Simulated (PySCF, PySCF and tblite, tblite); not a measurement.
# C₅H₇FN+: a scan of pyramidal angle, part 2 of 3

PySCF and tblite. Atoms count from 0. The steps go on from the part before.

### Step 10. Shieldings, coordinate held at 0.3: revPBE/pcSseg-1 in acetonitrile

What the job is given:

```
{"job": {"kind": "nmr", "xc": "revPBE", "basis": "pcSseg-1", "solvent": "acetonitrile", "every": 1, "pop": false}, "charge": 1, "multiplicity": 1}
C      1.917762    -1.341651     0.336156
C      1.441256    -0.384097    -0.457433
N      0.183970     0.154386    -0.289055
C     -0.487544     1.048947    -0.938387
C     -1.662675     1.006654     0.000378
F     -2.839765     0.640694    -0.538019
C     -0.855219    -0.120184     0.703192
H      1.353338    -1.754260     1.156843
H      2.903113    -1.745105     0.177827
H      2.000988     0.028589    -1.286404
H     -0.238052     1.590544    -1.836506
H     -1.823631     1.920333     0.585849
H     -0.557107     0.054578     1.736525
H     -1.307048    -1.106934     0.592411
```

Output:

```text
coarse grid: 11920 points
cycle   1  E = -348.8398089428  dE =  1.133e+00  |g| = 5.652e-01  |ddm| = 3.345e+00
cycle   2  E = -348.5754504084  dE =  2.644e-01  |g| = 1.207e+00  |ddm| = 1.304e+00
cycle   3  E = -348.8956228150  dE = -3.202e-01  |g| = 1.723e-01  |ddm| = 9.729e-01
cycle   4  E = -348.9013840654  dE = -5.761e-03  |g| = 1.060e-01  |ddm| = 2.113e-01
cycle   5  E = -348.9038835062  dE = -2.499e-03  |g| = 3.483e-02  |ddm| = 8.906e-02
cycle   6  E = -348.9041396344  dE = -2.561e-04  |g| = 8.105e-03  |ddm| = 2.554e-02
cycle   7  E = -348.9041502967  dE = -1.066e-05  |g| = 3.273e-03  |ddm| = 6.328e-03
cycle   8  E = -348.9041526402  dE = -2.344e-06  |g| = 8.334e-04  |ddm| = 2.469e-03
final grid: 116240 points
cycle   9  E = -348.9604505493  dE = -6.295e-05  |g| = 1.051e-02  |ddm| = 4.237e-02
cycle  10  E = -348.9604259277  dE =  2.462e-05  |g| = 1.498e-02  |ddm| = 1.953e-02
cycle  11  E = -348.9604777277  dE = -5.180e-05  |g| = 3.103e-03  |ddm| = 1.158e-02
cycle  12  E = -348.9604794097  dE = -1.682e-06  |g| = 6.455e-04  |ddm| = 2.345e-03
cycle  13  E = -348.9604794830  dE = -7.329e-08  |g| = 3.457e-04  |ddm| = 6.909e-04
cycle  14  E = -348.9604795131  dE = -3.014e-08  |g| = 3.819e-05  |ddm| = 2.722e-04
cycle  15  E = -348.9604795133  dE = -2.409e-10  |g| = 1.796e-05  |ddm| = 3.874e-05
converged SCF energy = -348.9604795133

GIAO shielding tensors (ppm)
atom      isotropic    diamagn.    paramagn.     s11        s22        s33       span
  0 C       46.055     254.424    -208.369    -58.432     25.540    171.057    229.490
  1 C       46.681     250.794    -204.113    -48.867     59.515    129.396    178.263
  2 N       -3.150     328.920    -332.070   -159.389    -24.074    174.014    333.403
  3 C        3.516     250.949    -247.434    -67.680    -33.174    111.401    179.081
  4 C       95.543     254.491    -158.948     64.286     75.895    146.447     82.160
  5 F      372.718     467.498     -94.780    350.329    364.673    403.154     52.825
  6 C      116.882     248.940    -132.058    103.555    105.062    142.029     38.474
  7 H       24.969      31.006      -6.038     21.501     24.581     28.823      7.322
  8 H       24.933      26.930      -1.996     23.099     24.672     27.029      3.931
  9 H       24.085      29.189      -5.104     21.902     23.780     26.573      4.670
 10 H       23.164      29.871      -6.706     21.694     23.501     24.299      2.605
 11 H       25.408      28.776      -3.367     21.479     25.368     29.378      7.898
 12 H       26.464      29.741      -3.277     23.272     26.259     29.860      6.587
 13 H       26.666      29.470      -2.804     23.978     26.466     29.555      5.577
```

Run time: 6.9 s. Hardware: 1 thread of AMD EPYC 9R45, shared host; peak memory 0.58 GiB.

In short: HOMO -7.64 eV, LUMO -4.15 eV.

### Step 11. Shieldings, coordinate held at 0.1: revPBE/pcSseg-1 in acetonitrile

What the job is given:

```
{"job": {"kind": "nmr", "xc": "revPBE", "basis": "pcSseg-1", "solvent": "acetonitrile", "every": 1, "pop": false}, "charge": 1, "multiplicity": 1}
C      1.916448    -1.338653     0.332137
C      1.440324    -0.383166    -0.463950
N      0.182323     0.153327    -0.294877
C     -0.489152     1.050923    -0.939327
C     -1.663586     1.004604     0.000172
F     -2.839451     0.635742    -0.539149
C     -0.853661    -0.121404     0.701217
H      1.349482    -1.750338     1.151766
H      2.902469    -1.742352     0.176939
H      2.000276     0.029602    -1.292770
H     -0.237586     1.596460    -1.834144
H     -1.825475     1.916840     0.587136
H     -0.549413     0.055910     1.732709
H     -1.304950    -1.109147     0.595177
```

Output:

```text
coarse grid: 11920 points
cycle   1  E = -348.8399865975  dE =  1.133e+00  |g| = 5.648e-01  |ddm| = 3.345e+00
cycle   2  E = -348.5770091497  dE =  2.630e-01  |g| = 1.205e+00  |ddm| = 1.301e+00
cycle   3  E = -348.8957555731  dE = -3.187e-01  |g| = 1.715e-01  |ddm| = 9.701e-01
cycle   4  E = -348.9014516195  dE = -5.696e-03  |g| = 1.058e-01  |ddm| = 2.106e-01
cycle   5  E = -348.9039416323  dE = -2.490e-03  |g| = 3.464e-02  |ddm| = 8.885e-02
cycle   6  E = -348.9041951894  dE = -2.536e-04  |g| = 8.088e-03  |ddm| = 2.544e-02
cycle   7  E = -348.9042058052  dE = -1.062e-05  |g| = 3.274e-03  |ddm| = 6.320e-03
cycle   8  E = -348.9042081483  dE = -2.343e-06  |g| = 8.296e-04  |ddm| = 2.466e-03
final grid: 116240 points
cycle   9  E = -348.9605028874  dE = -6.281e-05  |g| = 1.052e-02  |ddm| = 4.241e-02
cycle  10  E = -348.9604782332  dE =  2.465e-05  |g| = 1.499e-02  |ddm| = 1.956e-02
cycle  11  E = -348.9605301258  dE = -5.189e-05  |g| = 3.110e-03  |ddm| = 1.159e-02
cycle  12  E = -348.9605318138  dE = -1.688e-06  |g| = 6.468e-04  |ddm| = 2.346e-03
cycle  13  E = -348.9605318874  dE = -7.365e-08  |g| = 3.454e-04  |ddm| = 6.906e-04
cycle  14  E = -348.9605319175  dE = -3.004e-08  |g| = 3.825e-05  |ddm| = 2.716e-04
cycle  15  E = -348.9605319177  dE = -2.419e-10  |g| = 1.800e-05  |ddm| = 3.886e-05
converged SCF energy = -348.9605319177

GIAO shielding tensors (ppm)
atom      isotropic    diamagn.    paramagn.     s11        s22        s33       span
  0 C       45.985     254.465    -208.480    -58.532     25.502    170.986    229.518
  1 C       46.689     250.796    -204.107    -48.896     59.524    129.438    178.334
  2 N       -3.415     328.930    -332.345   -159.677    -24.334    173.766    333.444
  3 C        3.725     250.958    -247.232    -67.254    -33.129    111.559    178.813
  4 C       95.574     254.501    -158.927     64.407     75.918    146.396     81.989
  5 F      372.852     467.509     -94.657    350.513    364.995    403.047     52.534
  6 C      116.813     248.972    -132.158    103.620    104.891    141.929     38.309
  7 H       24.965      31.022      -6.057     21.488     24.576     28.832      7.344
  8 H       24.928      26.934      -2.005     23.099     24.667     27.018      3.919
  9 H       24.080      29.184      -5.103     21.909     23.776     26.556      4.647
 10 H       23.177      29.887      -6.710     21.715     23.520     24.296      2.581
 11 H       25.418      28.776      -3.358     21.499     25.377     29.378      7.880
 12 H       26.454      29.758      -3.304     23.274     26.253     29.835      6.560
 13 H       26.660      29.469      -2.809     23.961     26.467     29.553      5.592
```

It took 6.9 s on 1 thread of AMD EPYC 9R45, shared host; peak memory 0.58 GiB.

This run: HOMO -7.64 eV, LUMO -4.15 eV.

### Step 12. Shieldings, coordinate held at -0.2: revPBE/pcSseg-1 in acetonitrile

What the job is given:

```
{"job": {"kind": "nmr", "xc": "revPBE", "basis": "pcSseg-1", "solvent": "acetonitrile", "every": 1, "pop": false}, "charge": 1, "multiplicity": 1}
C      1.915745    -1.342473     0.333634
C      1.440482    -0.384512    -0.460147
N      0.181360     0.150798    -0.294324
C     -0.487652     1.050759    -0.938260
C     -1.661777     1.008517     0.001827
F     -2.839671     0.644625    -0.536234
C     -0.855087    -0.120034     0.702325
H      1.349216    -1.756360     1.152282
H      2.901714    -1.745724     0.177742
H      2.002485     0.030726    -1.286307
H     -0.237111     1.594008    -1.834856
H     -1.820824     1.921194     0.589061
H     -0.551671     0.056091     1.733918
H     -1.309102    -1.106382     0.596562
```

Output:

```text
coarse grid: 11920 points
cycle   1  E = -348.8398873744  dE =  1.133e+00  |g| = 5.651e-01  |ddm| = 3.345e+00
cycle   2  E = -348.5763541355  dE =  2.635e-01  |g| = 1.205e+00  |ddm| = 1.302e+00
cycle   3  E = -348.8957094738  dE = -3.194e-01  |g| = 1.717e-01  |ddm| = 9.710e-01
cycle   4  E = -348.9014182132  dE = -5.709e-03  |g| = 1.058e-01  |ddm| = 2.108e-01
cycle   5  E = -348.9039102408  dE = -2.492e-03  |g| = 3.472e-02  |ddm| = 8.893e-02
cycle   6  E = -348.9041649379  dE = -2.547e-04  |g| = 8.093e-03  |ddm| = 2.548e-02
cycle   7  E = -348.9041755654  dE = -1.063e-05  |g| = 3.274e-03  |ddm| = 6.321e-03
cycle   8  E = -348.9041779085  dE = -2.343e-06  |g| = 8.306e-04  |ddm| = 2.467e-03
final grid: 116240 points
cycle   9  E = -348.9604848349  dE = -6.299e-05  |g| = 1.052e-02  |ddm| = 4.243e-02
cycle  10  E = -348.9604600702  dE =  2.476e-05  |g| = 1.501e-02  |ddm| = 1.956e-02
cycle  11  E = -348.9605120409  dE = -5.197e-05  |g| = 3.117e-03  |ddm| = 1.160e-02
cycle  12  E = -348.9605137397  dE = -1.699e-06  |g| = 6.516e-04  |ddm| = 2.356e-03
cycle  13  E = -348.9605138151  dE = -7.539e-08  |g| = 3.453e-04  |ddm| = 6.945e-04
cycle  14  E = -348.9605138451  dE = -2.998e-08  |g| = 3.809e-05  |ddm| = 2.714e-04
cycle  15  E = -348.9605138453  dE = -2.381e-10  |g| = 1.797e-05  |ddm| = 3.870e-05
converged SCF energy = -348.9605138453

GIAO shielding tensors (ppm)
atom      isotropic    diamagn.    paramagn.     s11        s22        s33       span
  0 C       45.985     254.438    -208.453    -58.514     25.448    171.021    229.535
  1 C       46.693     250.792    -204.099    -48.857     59.526    129.411    178.268
  2 N       -3.274     328.918    -332.192   -159.475    -24.226    173.879    333.355
  3 C        3.625     250.948    -247.322    -67.540    -33.057    111.473    179.013
  4 C       95.572     254.490    -158.918     64.343     75.902    146.471     82.129
  5 F      372.670     467.510     -94.840    350.333    364.622    403.053     52.720
  6 C      116.794     248.957    -132.163    103.416    104.946    142.020     38.604
  7 H       24.968      31.014      -6.046     21.496     24.581     28.826      7.331
  8 H       24.929      26.931      -2.001     23.099     24.668     27.021      3.922
  9 H       24.083      29.185      -5.101     21.905     23.780     26.566      4.661
 10 H       23.173      29.877      -6.704     21.702     23.516     24.302      2.600
 11 H       25.415      28.774      -3.359     21.483     25.377     29.385      7.903
 12 H       26.462      29.762      -3.300     23.278     26.262     29.847      6.569
 13 H       26.660      29.462      -2.802     23.963     26.463     29.553      5.590
```

Run time: 6.9 s. Hardware: 1 thread of AMD EPYC 9R45, shared host; peak memory 0.58 GiB.

In short: HOMO -7.64 eV, LUMO -4.15 eV.

### Step 13. Shieldings, coordinate held at -0.5: revPBE/pcSseg-1 in acetonitrile

What the job is given:

```
{"job": {"kind": "nmr", "xc": "revPBE", "basis": "pcSseg-1", "solvent": "acetonitrile", "every": 1, "pop": false}, "charge": 1, "multiplicity": 1}
C      1.915326    -1.342630     0.338279
C      1.441972    -0.382561    -0.454294
N      0.181134     0.149861    -0.292889
C     -0.485819     1.050829    -0.937815
C     -1.661405     1.009924     0.000765
F     -2.838663     0.646468    -0.539285
C     -0.855876    -0.118212     0.703962
H      1.346433    -1.758363     1.154406
H      2.901888    -1.745486     0.184862
H      2.006142     0.036086    -1.277251
H     -0.232874     1.591638    -1.835392
H     -1.820131     1.923392     0.587009
H     -0.552323     0.058984     1.735565
H     -1.312037    -1.103808     0.599001
```

Output:

```text
coarse grid: 11920 points
cycle   1  E = -348.8399701985  dE =  1.131e+00  |g| = 5.649e-01  |ddm| = 3.345e+00
cycle   2  E = -348.5762577283  dE =  2.637e-01  |g| = 1.206e+00  |ddm| = 1.302e+00
cycle   3  E = -348.8957585296  dE = -3.195e-01  |g| = 1.718e-01  |ddm| = 9.711e-01
cycle   4  E = -348.9014736271  dE = -5.715e-03  |g| = 1.059e-01  |ddm| = 2.109e-01
cycle   5  E = -348.9039684135  dE = -2.495e-03  |g| = 3.472e-02  |ddm| = 8.896e-02
cycle   6  E = -348.9042230075  dE = -2.546e-04  |g| = 8.095e-03  |ddm| = 2.548e-02
cycle   7  E = -348.9042336405  dE = -1.063e-05  |g| = 3.275e-03  |ddm| = 6.322e-03
cycle   8  E = -348.9042359857  dE = -2.345e-06  |g| = 8.312e-04  |ddm| = 2.467e-03
final grid: 116240 points
cycle   9  E = -348.9605431628  dE = -6.300e-05  |g| = 1.051e-02  |ddm| = 4.246e-02
cycle  10  E = -348.9605183936  dE =  2.477e-05  |g| = 1.500e-02  |ddm| = 1.955e-02
cycle  11  E = -348.9605703288  dE = -5.194e-05  |g| = 3.119e-03  |ddm| = 1.160e-02
cycle  12  E = -348.9605720323  dE = -1.704e-06  |g| = 6.540e-04  |ddm| = 2.361e-03
cycle  13  E = -348.9605721086  dE = -7.628e-08  |g| = 3.453e-04  |ddm| = 6.969e-04
cycle  14  E = -348.9605721386  dE = -2.999e-08  |g| = 3.805e-05  |ddm| = 2.715e-04
cycle  15  E = -348.9605721389  dE = -2.375e-10  |g| = 1.797e-05  |ddm| = 3.864e-05
converged SCF energy = -348.9605721389

GIAO shielding tensors (ppm)
atom      isotropic    diamagn.    paramagn.     s11        s22        s33       span
  0 C       45.970     254.436    -208.466    -58.495     25.390    171.015    229.510
  1 C       46.683     250.799    -204.116    -48.843     59.490    129.401    178.243
  2 N       -3.359     328.926    -332.285   -159.602    -24.290    173.814    333.416
  3 C        3.599     250.973    -247.373    -67.488    -33.155    111.441    178.929
  4 C       95.521     254.500    -158.979     64.314     75.822    146.427     82.113
  5 F      372.438     467.527     -95.089    350.178    364.192    402.944     52.766
  6 C      116.737     248.950    -132.213    103.344    104.956    141.910     38.565
  7 H       24.968      31.012      -6.044     21.496     24.581     28.826      7.330
  8 H       24.927      26.932      -2.006     23.099     24.666     27.015      3.915
  9 H       24.084      29.193      -5.109     21.905     23.779     26.569      4.663
 10 H       23.170      29.879      -6.709     21.699     23.518     24.293      2.593
 11 H       25.414      28.764      -3.350     21.482     25.377     29.383      7.902
 12 H       26.458      29.750      -3.292     23.276     26.251     29.846      6.569
 13 H       26.654      29.454      -2.800     23.955     26.461     29.546      5.591
```

It took 7.1 s on 1 thread of AMD EPYC 9R45, shared host; peak memory 0.58 GiB.

This run: HOMO -7.64 eV, LUMO -4.15 eV.

### Step 14. Couplings, coordinate held at 0.5: B3LYP/pcJ-1+6-31G*

What the job is given:

```
{"job": {"kind": "j", "xc": "B3LYP", "basis": {"default": "6-31G*", "H": "pcJ-1", "F": "pcJ-1", "N": "pcJ-1"}, "nuclei": ["H", "F", "N"], "every": 2, "pop": false}, "charge": 1, "multiplicity": 1}
C      1.918602    -1.342334     0.336719
C      1.440358    -0.385419    -0.456628
N      0.183318     0.153571    -0.286455
C     -0.488173     1.046816    -0.937555
C     -1.664228     1.005011     0.000602
F     -2.841469     0.639951    -0.537962
C     -0.857333    -0.121092     0.705166
H      1.356886    -1.752434     1.160522
H      2.902083    -1.749328     0.174688
H      1.998492     0.027182    -1.286813
H     -0.237170     1.586609    -1.836517
H     -1.822025     1.920025     0.585120
H     -0.559821     0.055523     1.738621
H     -1.307720    -1.108971     0.595443
```

Output:

```text
coarse grid: 11920 points
cycle   1  E = -348.9623909895  dE =  1.419e+00  |g| = 6.052e-01  |ddm| = 3.362e+00
cycle   2  E = -348.7655609704  dE =  1.968e-01  |g| = 1.128e+00  |ddm| = 1.396e+00
cycle   3  E = -349.0356251290  dE = -2.701e-01  |g| = 1.208e-01  |ddm| = 9.357e-01
cycle   4  E = -349.0369881748  dE = -1.363e-03  |g| = 1.041e-01  |ddm| = 1.912e-01
cycle   5  E = -349.0396267624  dE = -2.639e-03  |g| = 1.844e-02  |ddm| = 8.699e-02
cycle   6  E = -349.0396854619  dE = -5.870e-05  |g| = 6.629e-03  |ddm| = 1.443e-02
cycle   7  E = -349.0396933719  dE = -7.910e-06  |g| = 1.485e-03  |ddm| = 4.727e-03
final grid: 116240 points
cycle   8  E = -349.0156720761  dE = -7.293e-05  |g| = 5.989e-03  |ddm| = 2.089e-02
cycle   9  E = -349.0156636000  dE =  8.476e-06  |g| = 8.695e-03  |ddm| = 1.198e-02
cycle  10  E = -349.0156804353  dE = -1.684e-05  |g| = 1.655e-03  |ddm| = 7.386e-03
cycle  11  E = -349.0156810233  dE = -5.880e-07  |g| = 3.318e-04  |ddm| = 1.304e-03
cycle  12  E = -349.0156810413  dE = -1.801e-08  |g| = 1.884e-04  |ddm| = 3.121e-04
cycle  13  E = -349.0156810473  dE = -5.998e-09  |g| = 1.914e-05  |ddm| = 1.230e-04
cycle  14  E = -349.0156810474  dE = -6.537e-11  |g| = 6.162e-06  |ddm| = 1.862e-05
converged SCF energy = -349.0156810474

Indirect spin-spin couplings (Hz)
  i      j    bonds     total        FC       PSO       DSO        SD
  2 N    5 F    3     -3.133    -4.353     0.944     0.108     0.168
  2 N    7 H    3     -6.042    -6.058     0.063    -0.046    -0.002
  2 N    8 H    3     -9.887    -9.973    -0.066     0.176    -0.024
  2 N    9 H    2     -5.274    -5.685     0.368     0.051    -0.008
  2 N   10 H    2      0.078    -1.020     0.941     0.191    -0.034
  2 N   11 H    3     -4.346    -4.469    -0.004     0.129    -0.002
  2 N   12 H    2      1.312     1.404    -0.103     0.023    -0.012
  2 N   13 H    2      2.591     2.670    -0.099     0.009     0.011
  5 F    7 H    6     -2.423    -2.375     0.562    -0.597    -0.014
  5 F    8 H    6     -2.046    -2.307     0.838    -0.906     0.329
  5 F    9 H    5      0.849     1.012     1.031    -1.035    -0.158
  5 F   10 H    3      1.974     1.814     0.522    -0.971     0.610
  5 F   11 H    2     54.560    52.652     6.790    -1.264    -3.618
  5 F   12 H    3      6.033     5.720     1.822    -1.609     0.100
  5 F   13 H    3      9.284     7.611     1.519     0.222    -0.068
  7 H    8 H    2     -7.016    -6.135     2.695    -3.576         -
  7 H    9 H    3     15.078    16.620     1.735    -3.276         -
  7 H   10 H    5      1.162     1.533     1.062    -1.434         -
  7 H   11 H    6     -2.060    -1.873     0.562    -0.750         -
  7 H   12 H    5      1.177     0.763    -1.053     1.468         -
  7 H   13 H    5      1.332     0.983    -0.909     1.258         -
  8 H    9 H    3     10.045    10.506     0.278    -0.739         -
  8 H   10 H    5      1.206     1.510     0.772    -1.076         -
  8 H   11 H    6     -2.272    -1.950     0.757    -1.078         -
  8 H   12 H    5      0.445     0.808     0.663    -1.026         -
  8 H   13 H    5      0.639     1.000     0.665    -1.027         -
  9 H   10 H    4     -0.398    -0.585    -0.536     0.722         -
  9 H   11 H    5      0.491     0.791     0.931    -1.230         -
  9 H   12 H    4     -1.458    -1.004     1.304    -1.758         -
  9 H   13 H    4     -1.529    -1.092     1.287    -1.723         -
 10 H   11 H    3      0.883     1.323     0.933    -1.373         -
 10 H   12 H    4     -0.560     0.150     1.631    -2.340         -
 10 H   13 H    4     -2.416    -1.739     1.523    -2.200         -
 11 H   12 H    3      4.297     4.253    -0.080     0.124         -
 11 H   13 H    3      0.807     1.574     1.582    -2.348         -
 12 H   13 H    2    -15.134   -14.549     1.701    -2.286         -
```

Wall time 14 s (1 thread of AMD EPYC 9R45, shared host); peak memory 0.87 GiB.

In short: HOMO -12.81 eV, LUMO -7.91 eV.

(Continued in part 3 of 3.)
